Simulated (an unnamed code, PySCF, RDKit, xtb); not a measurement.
# AlSiH4BrO: from the formula to a structure, part 2 of 3

Only the formula AlSiH4BrO is given. Aim: find the structure of lowest free energy at 298.15 K, then its properties.

xtb, the unnamed code and PySCF; isolated molecules. The steps go on from the part before.

### 6 Refinement at PBE0-D3(BJ)/def2-SVP

3 candidates are relaxed at PBE0-D3(BJ)/def2-SVP (chosen among the lowest in one piece). The first, c447a:

The input, input.yaml:

```yaml
crystal:
  periodic: [false, false, false]
  atoms:
    - {symbol: Al, position_ang: [-0.474836, -0.360802, 0.584629]}
    - {symbol: Br, position_ang: [0.427476, -0.923517, 2.560841]}
    - {symbol: O, position_ang: [-0.153761, 1.096681, -0.143195]}
    - {symbol: Si, position_ang: [0.165864, 2.551346, -0.851159]}
    - {symbol: H, position_ang: [-1.003695, 3.380978, -0.570144]}
    - {symbol: H, position_ang: [1.384824, 3.044684, -0.216205]}
    - {symbol: H, position_ang: [0.335591, 2.260197, -2.273922]}
    - {symbol: H, position_ang: [-1.400912, -1.318909, -0.122775]}
basis:
  gaussian:
    orbitals: def2-SVP
scf:
  lower_state_search: off
relax:
  f_tol: 0.003
hamiltonian:
  xc: {name: PBE0}
  dispersion: d3bj
```

The run is started by

```sh
$ dft run input.yaml --threads 2 --pin off --max-ram 4350MiB --events-out events.jsonl --progress --plain --runs-dir runs
```

The program printed:

```text
Warning: RAYON_NUM_THREADS=2 ignored (pool sized by the plan → 2); use --threads N
The last accepted step is kept in runs//last_step.txt (removed where the run ends without a failure and the disk answers)
Functional definition: PBE0
  name "PBE0"
  parameter a = 0.25
  parameter kappa = 0.804
  parameter beta = 0.06672455060314922
  exchange = (1 - a)*pbe_x(kappa = kappa, mu = beta*pi^2/3) + a*exact_x
  correlation = pbe_c(beta = beta)
these checks for a lower state are left out or cut short: stability, starts, cluster_reference, orbital_swaps, neighbouring_geometries, increment
1021 factors; integrals over basis functions are off by at most 5.9e-4 eV
mean field evaluation 1: about -86600.7508 eV, gradient 5.1e1 eV
mean field evaluation 2: about -86585.7875 eV, gradient 1.0e2 eV
mean field evaluation 4: about -86605.4592 eV, gradient 2.9e0 eV
mean field evaluation 8: about -86605.4825 eV, gradient 5.7e-2 eV
mean field evaluation 16: about -86605.4825 eV, gradient 6.1e-6 eV
mean field -86605.48249817 eV, -3182.6927785035 hartree, gradient 6.1e-6 eV, S^2 0.000000; 0 other end points of the search recorded, 0 dependent functions left out
the calculation of the forces begins
reference -86605.48252924 eV, -3182.6927796452 hartree; 37, 37 occupied and 65, 65 virtual orbitals, 1021 factors
relax step   1: F+E_penalty+E_count = -86605.63376792 eV  Δ(F+E_penalty+E_count) = +0.000e0 eV  max|allowed force component| = 9.810e-1 eV/Å  Δτ_max = 0.0000 Å  (14 SCF iters, accepted)
these checks for a lower state are left out or cut short: stability, starts, cluster_reference, orbital_swaps, neighbouring_geometries, increment
1021 factors; integrals over basis functions are off by at most 7.0e-4 eV
mean field -86605.62197670 eV, -3182.6979042446 hartree, gradient 2.0e-6 eV, S^2 0.000000; 0 other end points of the search recorded, 0 dependent functions left out
the calculation of the forces begins
reference -86605.62200813 eV, -3182.6979053996 hartree; 37, 37 occupied and 65, 65 virtual orbitals, 1021 factors
relax step   2: F+E_penalty+E_count = -86605.77150252 eV  Δ(F+E_penalty+E_count) = -1.377e-1 eV  max|allowed force component| = 5.182e-1 eV/Å  Δτ_max = 0.1090 Å  (18 SCF iters, accepted)
these checks for a lower state are left out or cut short: stability, starts, cluster_reference, orbital_swaps, neighbouring_geometries, increment
1021 factors; integrals over basis functions are off by at most 7.1e-4 eV
mean field -86605.62945609 eV, -3182.6981791071 hartree, gradient 2.1e-6 eV, S^2 0.000000; 0 other end points of the search recorded, 0 dependent functions left out
the calculation of the forces begins
reference -86605.62948757 eV, -3182.6981802640 hartree; 37, 37 occupied and 65, 65 virtual orbitals, 1021 factors
relax step   3: F+E_penalty+E_count = -86605.77888159 eV  Δ(F+E_penalty+E_count) = -7.379e-3 eV  max|allowed force component| = 2.092e-1 eV/Å  Δτ_max = 0.0360 Å  (19 SCF iters, accepted)
[... from here on, the SCF cycles and remarks between the steps are left out ...]
relax step   4: F+E_penalty+E_count = -86605.77962786 eV  Δ(F+E_penalty+E_count) = -7.463e-4 eV  max|allowed force component| = 4.272e-2 eV/Å  Δτ_max = 0.0117 Å  (14 SCF iters, accepted)
relax step   5: F+E_penalty+E_count = -86605.78089531 eV  Δ(F+E_penalty+E_count) = -1.267e-3 eV  max|allowed force component| = 2.907e-2 eV/Å  Δτ_max = 0.0374 Å  (18 SCF iters, accepted)
relax step   6: F+E_penalty+E_count = -86605.78261099 eV  Δ(F+E_penalty+E_count) = -1.716e-3 eV  max|allowed force component| = 1.796e-2 eV/Å  Δτ_max = 0.0582 Å  (18 SCF iters, accepted)
relax step   7: F+E_penalty+E_count = -86605.77931584 eV  Δ(F+E_penalty+E_count) = +3.295e-3 eV  max|allowed force component| = 1.953e-1 eV/Å  Δτ_max = 0.1953 Å  (18 SCF iters, rejected (line search))
relax step   8: F+E_penalty+E_count = -86605.78359582 eV  Δ(F+E_penalty+E_count) = -9.848e-4 eV  max|allowed force component| = 4.663e-3 eV/Å  Δτ_max = 0.0475 Å  (18 SCF iters, accepted)
relax step   9: F+E_penalty+E_count = -86605.78375715 eV  Δ(F+E_penalty+E_count) = -1.613e-4 eV  max|allowed force component| = 6.044e-2 eV/Å  Δτ_max = 0.0979 Å  (18 SCF iters, accepted)
relax step  10: F+E_penalty+E_count = -86605.78235832 eV  Δ(F+E_penalty+E_count) = +1.399e-3 eV  max|allowed force component| = 7.709e-2 eV/Å  Δτ_max = 0.0242 Å  (18 SCF iters, rejected (line search))
relax step  11: F+E_penalty+E_count = -86605.78435203 eV  Δ(F+E_penalty+E_count) = -5.949e-4 eV  max|allowed force component| = 4.478e-3 eV/Å  Δτ_max = 0.0076 Å  (14 SCF iters, accepted)
relax step  12: F+E_penalty+E_count = -86605.78435786 eV  Δ(F+E_penalty+E_count) = -5.833e-6 eV  max|allowed force component| = 1.670e-3 eV/Å  Δτ_max = 0.0037 Å  (12 SCF iters, accepted)
relax step  13: F+E_penalty+E_count = -86605.78436354 eV  Δ(F+E_penalty+E_count) = -5.679e-6 eV  max|allowed force component| = 1.021e-2 eV/Å  Δτ_max = 0.0086 Å  (14 SCF iters, accepted)
relax step  14: F+E_penalty+E_count = -86605.78436619 eV  Δ(F+E_penalty+E_count) = -2.650e-6 eV  max|allowed force component| = 1.143e-2 eV/Å  Δτ_max = 0.0066 Å  (13 SCF iters, accepted)
relax step  15: F+E_penalty+E_count = -86605.78437084 eV  Δ(F+E_penalty+E_count) = -4.653e-6 eV  max|allowed force component| = 8.044e-3 eV/Å  Δτ_max = 0.0035 Å  (12 SCF iters, accepted)
relax step  16: F+E_penalty+E_count = -86605.78438044 eV  Δ(F+E_penalty+E_count) = -9.593e-6 eV  max|allowed force component| = 5.662e-3 eV/Å  Δτ_max = 0.0149 Å  (13 SCF iters, accepted)
relax step  17: F+E_penalty+E_count = -86605.78438385 eV  Δ(F+E_penalty+E_count) = -3.416e-6 eV  max|allowed force component| = 9.739e-3 eV/Å  Δτ_max = 0.0118 Å  (13 SCF iters, accepted)
relax step  18: F+E_penalty+E_count = -86605.78438880 eV  Δ(F+E_penalty+E_count) = -4.950e-6 eV  max|allowed force component| = 1.742e-2 eV/Å  Δτ_max = 0.0120 Å  (13 SCF iters, accepted)
relax step  19: F+E_penalty+E_count = -86605.78439838 eV  Δ(F+E_penalty+E_count) = -9.573e-6 eV  max|allowed force component| = 1.663e-2 eV/Å  Δτ_max = 0.0076 Å  (12 SCF iters, accepted)
relax step  20: F+E_penalty+E_count = -86605.78442196 eV  Δ(F+E_penalty+E_count) = -2.359e-5 eV  max|allowed force component| = 1.688e-2 eV/Å  Δτ_max = 0.0447 Å  (18 SCF iters, accepted)
relax step  21: F+E_penalty+E_count = -86605.78443369 eV  Δ(F+E_penalty+E_count) = -1.173e-5 eV  max|allowed force component| = 1.102e-2 eV/Å  Δτ_max = 0.0055 Å  (12 SCF iters, accepted)
relax step  22: F+E_penalty+E_count = -86605.78444625 eV  Δ(F+E_penalty+E_count) = -1.255e-5 eV  max|allowed force component| = 6.078e-3 eV/Å  Δτ_max = 0.0046 Å  (13 SCF iters, accepted)
relax step  23: F+E_penalty+E_count = -86605.78445826 eV  Δ(F+E_penalty+E_count) = -1.201e-5 eV  max|allowed force component| = 7.634e-3 eV/Å  Δτ_max = 0.0142 Å  (13 SCF iters, accepted)
relax step  24: F+E_penalty+E_count = -86605.78443685 eV  Δ(F+E_penalty+E_count) = +2.141e-5 eV  max|allowed force component| = 2.492e-2 eV/Å  Δτ_max = 0.0503 Å  (18 SCF iters, rejected (line search))
relax step  25: F+E_penalty+E_count = -86605.78447487 eV  Δ(F+E_penalty+E_count) = -1.662e-5 eV  max|allowed force component| = 8.273e-3 eV/Å  Δτ_max = 0.0241 Å  (19 SCF iters, accepted)
relax step  26: F+E_penalty+E_count = -86605.78448576 eV  Δ(F+E_penalty+E_count) = -1.088e-5 eV  max|allowed force component| = 1.077e-2 eV/Å  Δτ_max = 0.0406 Å  (18 SCF iters, accepted)
relax step  27: F+E_penalty+E_count = -86605.78449543 eV  Δ(F+E_penalty+E_count) = -9.673e-6 eV  max|allowed force component| = 9.531e-3 eV/Å  Δτ_max = 0.0015 Å  (12 SCF iters, accepted)
relax step  28: F+E_penalty+E_count = -86605.78450707 eV  Δ(F+E_penalty+E_count) = -1.164e-5 eV  max|allowed force component| = 6.623e-3 eV/Å  Δτ_max = 0.0111 Å  (14 SCF iters, accepted)
relax step  29: F+E_penalty+E_count = -86605.78451897 eV  Δ(F+E_penalty+E_count) = -1.190e-5 eV  max|allowed force component| = 2.226e-3 eV/Å  Δτ_max = 0.0244 Å  (19 SCF iters, accepted)
relax step  30: F+E_penalty+E_count = -86605.78450587 eV  Δ(F+E_penalty+E_count) = +1.310e-5 eV  max|allowed force component| = 1.033e-2 eV/Å  Δτ_max = 0.0447 Å  (18 SCF iters, rejected (line search))
relax step  31: F+E_penalty+E_count = -86605.78452297 eV  Δ(F+E_penalty+E_count) = -4.001e-6 eV  max|allowed force component| = 4.214e-3 eV/Å  Δτ_max = 0.0218 Å  (19 SCF iters, accepted)
relax step  32: F+E_penalty+E_count = -86605.78452596 eV  Δ(F+E_penalty+E_count) = -2.986e-6 eV  max|allowed force component| = 3.657e-3 eV/Å  Δτ_max = 0.0092 Å  (13 SCF iters, accepted)
relax step  33: F+E_penalty+E_count = -86605.78452730 eV  Δ(F+E_penalty+E_count) = -1.345e-6 eV  max|allowed force component| = 3.119e-3 eV/Å  Δτ_max = 0.0003 Å  (9 SCF iters, accepted)
relax step  34: F+E_penalty+E_count = -86605.78453104 eV  Δ(F+E_penalty+E_count) = -3.743e-6 eV  max|allowed force component| = 2.766e-4 eV/Å  Δτ_max = 0.0028 Å  (13 SCF iters, accepted)
relax step  35: F+E_penalty+E_count = -86605.78453477 eV  Δ(F+E_penalty+E_count) = -3.729e-6 eV  max|allowed force component| = 3.519e-3 eV/Å  Δτ_max = 0.0153 Å  (13 SCF iters, accepted)
relax step  36: F+E_penalty+E_count = -86605.78453575 eV  Δ(F+E_penalty+E_count) = -9.784e-7 eV  max|allowed force component| = 3.981e-3 eV/Å  Δτ_max = 0.0069 Å  (13 SCF iters, accepted)
these checks for a lower state are left out or cut short: stability, starts, cluster_reference, orbital_swaps, neighbouring_geometries, increment
1021 factors; integrals over basis functions are off by at most 6.1e-4 eV
mean field -86605.63215914 eV, -3182.6982784425 hartree, gradient 2.0e-6 eV, S^2 0.000000; 0 other end points of the search recorded, 0 dependent functions left out
the calculation of the forces begins
reference -86605.63219058 eV, -3182.6982795979 hartree; 37, 37 occupied and 65, 65 virtual orbitals, 1021 factors
relax step  37: F+E_penalty+E_count = -86605.78453659 eV  Δ(F+E_penalty+E_count) = -8.348e-7 eV  max|allowed force component| = 2.789e-3 eV/Å  Δτ_max = 0.0037 Å  (12 SCF iters, accepted)
Total energy: -86605.78456803 eV, -3182.7038793657 hartree
Atom 0 at    -0.546179    -0.422615     0.561816 Å, force    -0.000123    -0.001521     0.000664 eV/Å
Atom 1 at     0.739623    -0.813309     2.366520 Å, force    -0.000136    -0.000130    -0.000155 eV/Å
Atom 2 at    -0.338967     1.025335    -0.280971 Å, force    -0.000126     0.002789    -0.000719 eV/Å
Atom 3 at     0.149473     2.510987    -0.817419 Å, force     0.000113    -0.000783     0.000178 eV/Å
Atom 4 at    -0.996146     3.466671    -0.756683 Å, force     0.000148    -0.000189    -0.000151 eV/Å
Atom 5 at     1.264423     3.034430     0.028262 Å, force    -0.000231    -0.000302    -0.000072 eV/Å
Atom 6 at     0.621024     2.402538    -2.229912 Å, force    -0.000045     0.000075     0.000059 eV/Å
Atom 7 at    -1.612700    -1.473379     0.096458 Å, force     0.000401     0.000061     0.000196 eV/Å
Dipole moment:    -0.103082     0.045152    -0.155035 e Å
Checks for a lower state left out: stability, starts, cluster_reference, orbital_swaps, neighbouring_geometries, increment
```

It took 74 s on 2 threads of Arm Neoverse V1, shared host.

Energy change by step (eV): 0.0000, -0.1377, -0.1451, -0.1459, -0.1471, -0.1488, -0.1455, -0.1498, -0.1500, -0.1486, -0.1506, -0.1506, -0.1506, -0.1506, -0.1506, -0.1506, -0.1506, -0.1506, -0.1506, -0.1507, -0.1507, -0.1507, -0.1507, -0.1507, -0.1507, -0.1507, -0.1507, -0.1507, -0.1508, -0.1507.

After the run. Bond lengths: Al1–Br2 2.250 Å, Al1–O3 1.688 Å, O3–Si4 1.653 Å, Si4–H5 1.493 Å, Si4–H6 1.494 Å, Si4–H7 1.493 Å, Al1–H8 1.568 Å. Angles: Br2–Al1–O3 118.6°, Al1–O3–Si4 165.7°, Br2–Al1–H8 120.7°, O3–Al1–H8 120.7°, O3–Si4–H5 109.6°, O3–Si4–H6 110.6°, O3–Si4–H7 109.6°, H5–Si4–H6 109.0°, H5–Si4–H7 109.1°, H6–Si4–H7 109.0°.

### 7 The relaxed candidates

| label | spin | r2SCAN-D4/def2-SVP (kcal/mol) | PBE0-D3(BJ)/def2-SVP, relaxed (kcal/mol) | time |
| --- | --- | --- | --- | --- |
| c447a | singlet | 0.0 | 0.0 | 74 s |
| c927b | singlet | 15.6 | 15.3 | 72 s |
| c927a | singlet | 15.8 | 15.5 | 13 s |

c447a: Bond lengths: Al1–Br2 2.250 Å, Al1–O3 1.688 Å, O3–Si4 1.653 Å, Si4–H5 1.493 Å, Si4–H6 1.494 Å, Si4–H7 1.493 Å, Al1–H8 1.568 Å. Angles: Br2–Al1–O3 118.6°, Al1–O3–Si4 165.7°, Br2–Al1–H8 120.7°, O3–Al1–H8 120.7°, O3–Si4–H5 109.6°, O3–Si4–H6 110.6°, O3–Si4–H7 109.6°, H5–Si4–H6 109.0°, H5–Si4–H7 109.1°, H6–Si4–H7 109.0°.

c927b: Bond lengths: Al1–O3 1.711 Å, Br2–Si4 2.233 Å, O3–Si4 1.634 Å, Al1–H5 1.580 Å, Al1–H6 1.580 Å, Si4–H7 1.486 Å, Si4–H8 1.486 Å. Angles: Al1–O3–Si4 161.7°, Br2–Si4–O3 110.4°, O3–Al1–H5 118.7°, O3–Al1–H6 116.2°, Br2–Si4–H7 106.9°, Br2–Si4–H8 106.9°, O3–Si4–H7 110.5°, O3–Si4–H8 110.5°, H5–Al1–H6 125.2°, H7–Si4–H8 111.7°.

c927a: Bond lengths: Al1–O3 1.709 Å, Br2–Si4 2.233 Å, O3–Si4 1.632 Å, Al1–H5 1.580 Å, Al1–H6 1.580 Å, Si4–H7 1.487 Å, Si4–H8 1.487 Å. Angles: Al1–O3–Si4 168.4°, Br2–Si4–O3 109.3°, O3–Al1–H5 117.6°, O3–Al1–H6 117.5°, Br2–Si4–H7 107.0°, Br2–Si4–H8 107.0°, O3–Si4–H7 111.0°, O3–Si4–H8 111.0°, H5–Al1–H6 124.9°, H7–Si4–H8 111.4°.

### 8 Vibrations and thermal terms

The lowest few in one piece go on as finalists. Harmonic vibrations at PBE0-D3(BJ)/def2-SVP test each finalist and give the zero-point energy and the thermal terms. The first, c447a:

The input, input.yaml:

```yaml
crystal:
  periodic: [false, false, false]
  atoms:
    - {symbol: Al, position_ang: [-0.546179, -0.422615, 0.561816]}
    - {symbol: Br, position_ang: [0.739623, -0.813309, 2.366520]}
    - {symbol: O, position_ang: [-0.338967, 1.025335, -0.280971]}
    - {symbol: Si, position_ang: [0.149473, 2.510987, -0.817419]}
    - {symbol: H, position_ang: [-0.996146, 3.466671, -0.756683]}
    - {symbol: H, position_ang: [1.264423, 3.034430, 0.028262]}
    - {symbol: H, position_ang: [0.621024, 2.402538, -2.229912]}
    - {symbol: H, position_ang: [-1.612700, -1.473379, 0.096458]}
basis:
  gaussian:
    orbitals: def2-SVP
total_charge: 0
hamiltonian:
  xc: pbe0
  dispersion: d3bj
scf:
  lower_state_search: "off"
phonons: {}
```

The run is started by

```sh
$ dft run input.yaml --threads 2 --pin off --max-ram 4350MiB --events-out events.jsonl --progress --plain --runs-dir runs
```

The program printed, shortened:

```text
Warning: RAYON_NUM_THREADS=2 ignored (pool sized by the plan → 2); use --threads N
[... 2 set-up lines as earlier in the session ...]
[...]
1027 factors; integrals over basis functions are off by at most 2.6e-4 eV
[...]
mean field -86605.63216449 eV, -3182.6982786390 hartree, gradient 5.9e-6 eV, S^2 0.000000; 0 other end points of the search recorded, 0 dependent functions left out
[...]
Atom 6 at     0.621024     2.402538    -2.229912 Å, force    -0.000033     0.000057     0.000054 eV/Å
Atom 7 at    -1.612700    -1.473379     0.096458 Å, force     0.000410     0.000050     0.000181 eV/Å
Dipole moment:    -0.103084     0.045152    -0.155035 e Å
Vibrations: 16.90 36.03 104.58 195.83 404.30 468.97 570.04 682.21 732.24 737.74 952.43 953.20 991.55 1130.98 2020.20 2235.69 2239.69 2241.43 cm⁻¹, zero-point energy 1.036136 eV
Checks for a lower state left out: stability, starts, cluster_reference, orbital_swaps, neighbouring_geometries, increment
```

Wall time 79 s (2 threads of Arm Neoverse V1, shared host).

### 9 c927a is a saddle point: moving off it

The lowest mode of c927a is imaginary, 36i cm⁻¹. The structure is pushed 0.25 Å along it and relaxed again.

The input, input.yaml:

```yaml
crystal:
  periodic: [false, false, false]
  atoms:
    - {symbol: Al, position_ang: [-1.050680, -1.578875, -0.746118]}
    - {symbol: Br, position_ang: [-0.585147, 2.666213, 0.374996]}
    - {symbol: O, position_ang: [-1.663282, -0.305916, 0.226010]}
    - {symbol: Si, position_ang: [-1.980488, 1.060769, 1.055804]}
    - {symbol: H, position_ang: [-1.850991, -1.920751, -2.081052]}
    - {symbol: H, position_ang: [0.253044, -2.337397, -0.217789]}
    - {symbol: H, position_ang: [-1.743215, 0.874483, 2.506636]}
    - {symbol: H, position_ang: [-3.353532, 1.544503, 0.781654]}
basis:
  gaussian: {orbitals: def2-SVP}
magnetization: {spin_polarized: false}
hamiltonian: {xc: {name: PBE0}, dispersion: d3bj}
scf: {lower_state_search: off}
relax: {f_tol: 0.003}
```

The run is started by

```sh
$ dft run input.yaml --threads 2 --pin off --max-ram 4350MiB --events-out events.jsonl --progress --plain --runs-dir runs
```

The program printed, shortened:

```text
Warning: RAYON_NUM_THREADS=2 ignored (pool sized by the plan → 2); use --threads N
[...]
[... 2 set-up lines as earlier in the session ...]
[...]
1024 factors; integrals over basis functions are off by at most 4.6e-4 eV
[...]
mean field -86604.94466598 eV, -3182.6730135347 hartree, gradient 7.2e-6 eV, S^2 0.000000; 0 other end points of the search recorded, 0 dependent functions left out
[...]
Atom 4 at    -2.007929    -2.755687    -1.170134 Å, force     0.001420     0.002116     0.000624 eV/Å
Atom 5 at     0.441643    -1.389842    -1.199341 Å, force    -0.001404    -0.000088     0.000252 eV/Å
Atom 6 at    -2.352032     0.749062     2.430597 Å, force     0.000388    -0.000340    -0.000276 eV/Å
Atom 7 at    -3.049621     1.917211     0.381584 Å, force    -0.000239    -0.000262     0.000029 eV/Å
Dipole moment:    -0.176034    -0.247146    -0.080514 e Å
Checks for a lower state left out: stability, starts, cluster_reference, orbital_swaps, neighbouring_geometries, increment
```

Run time: 1.9 min. Hardware: 2 threads of Arm Neoverse V1, shared host.

The energy changes by -0.19 kcal/mol.

### 10 Zero-point energy and free-energy terms

At 298.15 K and 1 atm, ideal gas, rigid rotor and harmonic oscillator:

| label | SMILES | spin | point group | lowest mode (cm⁻¹) | zero-point (kcal/mol) | G − E (kcal/mol) |
| --- | --- | --- | --- | --- | --- | --- |
| c447a | [SiH3][O][AlH][Br] | singlet | C1 | 17 | 23.9 | 1.9 |
| c927b | [AlH2][O][SiH2]Br | singlet | Cs | 33 | 23.2 | 1.7 |

### 11 The final energy

Single points at CCSD(T)/def2-SVP + MP2/def2-TZVPP - MP2/def2-SVP on the refined geometries decide the order.

c447a, CCSD(T)/def2-SVP:

The input, input.yaml:

```yaml
crystal:
  periodic: [false, false, false]
  atoms:
    - {symbol: Al, position_ang: [-0.546179, -0.422615, 0.561816]}
    - {symbol: Br, position_ang: [0.739623, -0.813309, 2.366520]}
    - {symbol: O, position_ang: [-0.338967, 1.025335, -0.280971]}
    - {symbol: Si, position_ang: [0.149473, 2.510987, -0.817419]}
    - {symbol: H, position_ang: [-0.996146, 3.466671, -0.756683]}
    - {symbol: H, position_ang: [1.264423, 3.034430, 0.028262]}
    - {symbol: H, position_ang: [0.621024, 2.402538, -2.229912]}
    - {symbol: H, position_ang: [-1.612700, -1.473379, 0.096458]}
basis:
  gaussian: {orbitals: def2-SVP}
correlation: {method: ccsd_t, frozen_orbitals: {O: 1, Si: 5, H: 0, Al: 5, Br: 9}}
```

The run is started by

```sh
$ dft run input.yaml --threads 2 --pin off --max-ram 4350MiB --events-out events.jsonl --progress --plain --runs-dir runs
```

The program printed, shortened:

```text
Warning: RAYON_NUM_THREADS=2 ignored (pool sized by the plan → 2); use --threads N
Functional definition: HF
  name "HF"
[...]
958 factors; integrals over basis functions are off by at most 1.2e-3 eV
[...]
mean field -86534.62703796 eV, -3180.0888883681 hartree, gradient 7.2e-7 eV, S^2 0.000000; 0 other end points of the search recorded, 0 dependent functions left out
20 core orbitals not correlated: weight in the atoms' cores, before any rotation towards them, 1.000 or more for the frozen orbitals, at most 0.000 for the correlated occupied ones
reference -86534.62703796 eV, -3180.0888883681 hartree; 17, 17 occupied and 65, 65 virtual orbitals, 958 factors
second order -15.52793274 eV of doubles, -0.00000000 eV of singles
cycle   1  -15.93839821 eV  change   -4.1e-1 eV  update   9.2e-2
[...]
cycle   8  -16.44282940 eV  change   -3.0e-6 eV  update   4.0e-5
perturbative correction -0.34218691 eV, -0.0125751371 hartree
Total energy: -86551.41205428 eV, -3180.7057263405 hartree
```

Run time: 7.2 s. Hardware: 2 threads of Arm Neoverse V1, shared host.

### 12 c447a at MP2/def2-TZVPP

The input, input.yaml:

```yaml
crystal:
  periodic: [false, false, false]
  atoms:
    - symbol: Al
      position_ang: [-0.546179, -0.422615, 0.561816]
    - symbol: Br
      position_ang: [0.739623, -0.813309, 2.366520]
    - symbol: O
      position_ang: [-0.338967, 1.025335, -0.280971]
    - symbol: Si
      position_ang: [0.149473, 2.510987, -0.817419]
    - symbol: H
      position_ang: [-0.996146, 3.466671, -0.756683]
    - symbol: H
      position_ang: [1.264423, 3.034430, 0.028262]
    - symbol: H
      position_ang: [0.621024, 2.402538, -2.229912]
    - symbol: H
      position_ang: [-1.612700, -1.473379, 0.096458]
basis:
  gaussian:
    orbitals: def2-TZVPP
correlation:
  method: mp2
  frozen_orbitals: {O: 1, Si: 5, H: 0, Al: 5, Br: 9}
```

The run is started by

```sh
$ dft run input.yaml --threads 2 --pin off --max-ram 4350MiB --events-out events.jsonl --progress --plain --runs-dir runs
```

The program printed, shortened:

```text
Warning: RAYON_NUM_THREADS=2 ignored (pool sized by the plan → 2); use --threads N
[... 2 set-up lines as earlier in the session ...]
[...]
1323 factors; integrals over basis functions are off by at most 1.5e-3 eV
[...]
mean field -86551.08363155 eV, -3180.6936570281 hartree, gradient 8.2e-6 eV, S^2 0.000000; 0 other end points of the search recorded, 0 dependent functions left out
20 core orbitals not correlated: weight in the atoms' cores, before any rotation towards them, 1.000 or more for the frozen orbitals, at most 0.000 for the correlated occupied ones
reference -86551.08363155 eV, -3180.6936570281 hartree; 17, 17 occupied and 182, 182 virtual orbitals, 1323 factors
second order -19.25253119 eV of doubles, -0.00000000 eV of singles
Total energy: -86570.33616275 eV, -3181.4011744995 hartree
```

Wall time 5.1 s (2 threads of Arm Neoverse V1, shared host).

(Continued in part 3 of 3.)
